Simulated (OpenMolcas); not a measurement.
**SnH2SO (SMILES [OH][Sn][SH]): a chain of runs**

We compute a series of 18 runs (UHF/STO-3G, CASSCF(10,10)/STO-3G, CASPT2[IPEA 0](10,10)/STO-3G, CASPT2(10,10)/STO-3G, RASSCF(10,10)/STO-3G, CASPT2[IPEA 0.15](10,10)/STO-3G, CASPT2(9,10)/STO-3G, MC-PDFT[trevPBE](10,10)/STO-3G, and more) of H2OSSn. 

The calculation is run with OpenMolcas 26.06.

### 1 The molecule

SnH2SO has 5 atoms, charge 0, and is taken as a singlet. SMILES: `[OH][Sn][SH]`. Geometry: a GFN2-xTB relaxation, a rough one for these elements and not checked as a minimum. This is one conformer, not always the lowest.

Bond lengths: O1–Sn2 2.013 Å, Sn2–S3 2.465 Å, O1–H4 0.954 Å, S3–H5 1.323 Å. Angles: O1–Sn2–S3 99.3°, Sn2–O1–H4 137.3°, Sn2–S3–H5 96.9°.

### 2 The energy at UHF/STO-3G (scramble 0.25) (run 1)

Input file step1.input:

```
&GATEWAY
 Coord
 5
 angstrom
 O       -1.072680      -1.084990      -0.056800
 Sn      -1.244700       0.903990      -0.313470
 S        1.109770       1.554830       0.018580
 H       -0.377740      -1.708930       0.139660
 H        1.585350       0.335100       0.212030
 Basis=STO-3G
 Group=NoSym

&SEWARD

&SCF
 UHF
 Scramble=0.25
 PrOrbitals=1 2
```

The run is started by

```console
$ export MOLCAS_MEM=1860
$ pymolcas step1.input > step1.log
```

Log, cut to the lines that bear on the results:

```text
--- Start Module: gateway ---
[...]
--- Stop Module: gateway /rc=_RC_ALL_IS_WELL_ ---
--- Start Module: seward ---
[...]
      Basis functions           43
--- Stop Module: seward /rc=_RC_ALL_IS_WELL_ ---
--- Start Module: scf ---
[...]
       Convergence after  13 Iterations
[...]
::    Total SCF energy                              -6431.4611225994
[...]
      Total spin, S                                     0.0000000003
[...]
      Total electronic charge=   76.000000
      Total            charge=   -0.000000
[...]
      Dipole Moment (debye):
      Origin of the operator (angstrom)=   -0.7635    0.8203   -0.2210
                   X=  1.4059E-02               Y= -4.9323E-01               Z=  5.2326E-02           Total=  4.9620E-01
      Quadrupole Moment (debye*angstrom):
[...]
--- Stop Module: scf /rc=_RC_ALL_IS_WELL_ ---
[...]
```

It took 2.2 s on 1 thread of Arm Neoverse V1, shared host; peak memory 0.38 GiB.

### 3 The vertical excitations at CASSCF(10,10)/STO-3G (3 states averaged) (run 2)

Input file step2.input:

```
* H2OSSn CASSCF

&GATEWAY
 COORD
 5
 angstrom
 O       -1.072680      -1.084990      -0.056800
 Sn      -1.244700       0.903990      -0.313470
 S        1.109770       1.554830       0.018580
 H       -0.377740      -1.708930       0.139660
 H        1.585350       0.335100       0.212030
 BASIS = STO-3G
 GROUP = NoSym

&SEWARD

&RASSCF
 FILEORB = $CurrDir/step1.UnaOrb
 SPIN = 1
 NACTEL = 10 0 0
 INACTIVE = 33
 RAS2 = 10
 CIROOT = 3 3 1
 ORBLISTING = Few
```

The run is started by

```console
$ export MOLCAS_MEM=1860
$ pymolcas step2.input > step2.log
```

Log, cut to the lines that bear on the results:

```text
--- Start Module: gateway ---
[...]
--- Stop Module: gateway /rc=_RC_ALL_IS_WELL_ ---
--- Start Module: seward ---
[...]
      Basis functions           43
--- Stop Module: seward /rc=_RC_ALL_IS_WELL_ ---
--- Start Module: rasscf ---
[...]
      Number of active orbitals                 10
[...]
      Spin quantum number                      0.0
[...]
      Active orbitals                           10
[...]
      Number of CSFs                         19404
[...]
      Number of root(s) required                 3
[...]
      Convergence after 20 iterations
[...]
      printout of CI-coefficients larger than  0.05 for root  1
      energy=   -6431.538607
      conf/sym  1111111111     Coeff  Weight
             1  2222200000  -0.95304 0.90828
             3  2222u0d000  -0.08014 0.00642
            29  2222002000   0.06629 0.00439
            32  2222000200   0.05236 0.00274
            43  222udud000   0.05563 0.00310
            47  222ud00200   0.05133 0.00263
[...]
      Natural orbitals and occupation numbers for root  1
      sym 1:   1.970308   1.974366   1.979769   1.968879   1.936943   0.032153   0.038313   0.044993   0.024888   0.029388
      Natural orbitals and occupation numbers for root  2
      sym 1:   1.969142   1.974839   1.959968   1.020276   1.918889   0.038087   0.061998   0.999917   0.026194   0.030691
      Natural orbitals and occupation numbers for root  3
      sym 1:   1.969521   1.972514   1.961226   1.925014   1.015707   0.035703   0.063641   0.999996   0.026378   0.030299
      ************************************************************************************************************************
      *                                                    Final results                                                     *
[...]
::    RASSCF root number  1 Total energy:  -6431.53860663
::    RASSCF root number  2 Total energy:  -6431.41185751
::    RASSCF root number  3 Total energy:  -6431.39698759
[...]
      Total electronic charge=   76.000000
      Total            charge=   -0.000000
[...]
      Dipole Moment (debye):
      Origin of the operator (angstrom)=   -0.7635    0.8203   -0.2210
                   X= -4.1568E-01               Y= -5.6083E-01               Z= -1.3674E-02           Total=  6.9821E-01
      Quadrupole Moment (debye*angstrom):
[...]
--- Stop Module: rasscf /rc=_RC_ALL_IS_WELL_ ---
[...]
```

It took 16 s on 1 thread of Arm Neoverse V1, shared host; peak memory 0.38 GiB.

The roots found:

| excited state | energy (eV) |
| --- | --- |
| 1 | 3.449 |
| 2 | 3.854 |

Runs 3 to 9 aren't shown in full; the table further down has their settings and results.

### 4 The doublet cation: a single-point energy at CASPT2(9,10)/STO-3G (ipea shift 0.25 Eh, pt2 variant SS) (run 10)

Input file step10.input:

```
* H2OSSn CASPT2

&GATEWAY
 Coord
 5
 angstrom
 O       -1.072680      -1.084990      -0.056800
 Sn      -1.244700       0.903990      -0.313470
 S        1.109770       1.554830       0.018580
 H       -0.377740      -1.708930       0.139660
 H        1.585350       0.335100       0.212030
 Basis
 STO-3G
 Group
 NoSym

&SEWARD

&RASSCF
 FileOrb
 $CurrDir/step2.RasOrb
 Spin
 2
 Nactel
 9 0 0
 Inactive
 33
 Ras2
 10
 OrbListing
 Few

&CASPT2
 IPEA
 0.25
 Imaginary
 0.2
```

The run is started by

```console
$ export MOLCAS_MEM=1860
$ pymolcas step10.input > step10.log
```

Log, cut to the lines that bear on the results:

```text
--- Start Module: gateway ---
[...]
--- Stop Module: gateway /rc=_RC_ALL_IS_WELL_ ---
[...]
      Basis functions           43
[...]
--- Start Module: rasscf ---
[...]
      Number of active orbitals                 10
[...]
      Spin quantum number                      0.5
[...]
      Active orbitals                           10
[...]
      Number of CSFs                         27720
[...]
      Number of root(s) required                 1
[...]
      Convergence after 53 iterations
[...]
      printout of CI-coefficients larger than  0.05 for root  1
      energy=   -6431.374200
      conf/sym  1111111111     Coeff  Weight
             2  222u200000  -0.93871 0.88117
            13  222ud00u00   0.14027 0.01968
            83  222uu00d00  -0.05201 0.00270
           139  222u000200   0.15820 0.02503
           263  22udu0ud00  -0.06412 0.00411
           486  22uud0du00   0.08924 0.00796
[...]
      Natural orbitals and occupation numbers for root  1
      sym 1:   1.970736   1.976299   1.950152   0.999047   1.882910   0.002753   0.049129   0.116060   0.024267   0.028647
      ************************************************************************************************************************
      *                                                    Final results                                                     *
[...]
::    RASSCF root number  1 Total energy:  -6431.37420033
[...]
      Total electronic charge=   75.000000
      Total            charge=    1.000000
[...]
      Dipole Moment (debye):
      Origin of the operator (angstrom)=   -0.7635    0.8203   -0.2210
                   X= -1.1017E+00               Y= -1.7085E+00               Z= -2.5527E-03           Total=  2.0329E+00
      Center of Charge (angstrom)
[...]
--- Stop Module: rasscf /rc=_RC_ALL_IS_WELL_ ---
[...]
--- Start Module: caspt2 ---
[...]
      E2 (Variational):          -0.0268382747
      Total energy:           -6431.4010386082
[...]
      Reference weight:           0.97995
[...]
::    CASPT2 Root  1     Total energy:  -6431.40103861
[...]
--- Stop Module: caspt2 /rc=_RC_ALL_IS_WELL_ ---
[...]
```

It took 23 s on 1 thread of Arm Neoverse V1, shared host; peak memory 0.38 GiB.

Runs 11 to 17 aren't shown in full; the table further down has their settings and results.

(Part 1 of 2 ends here.)
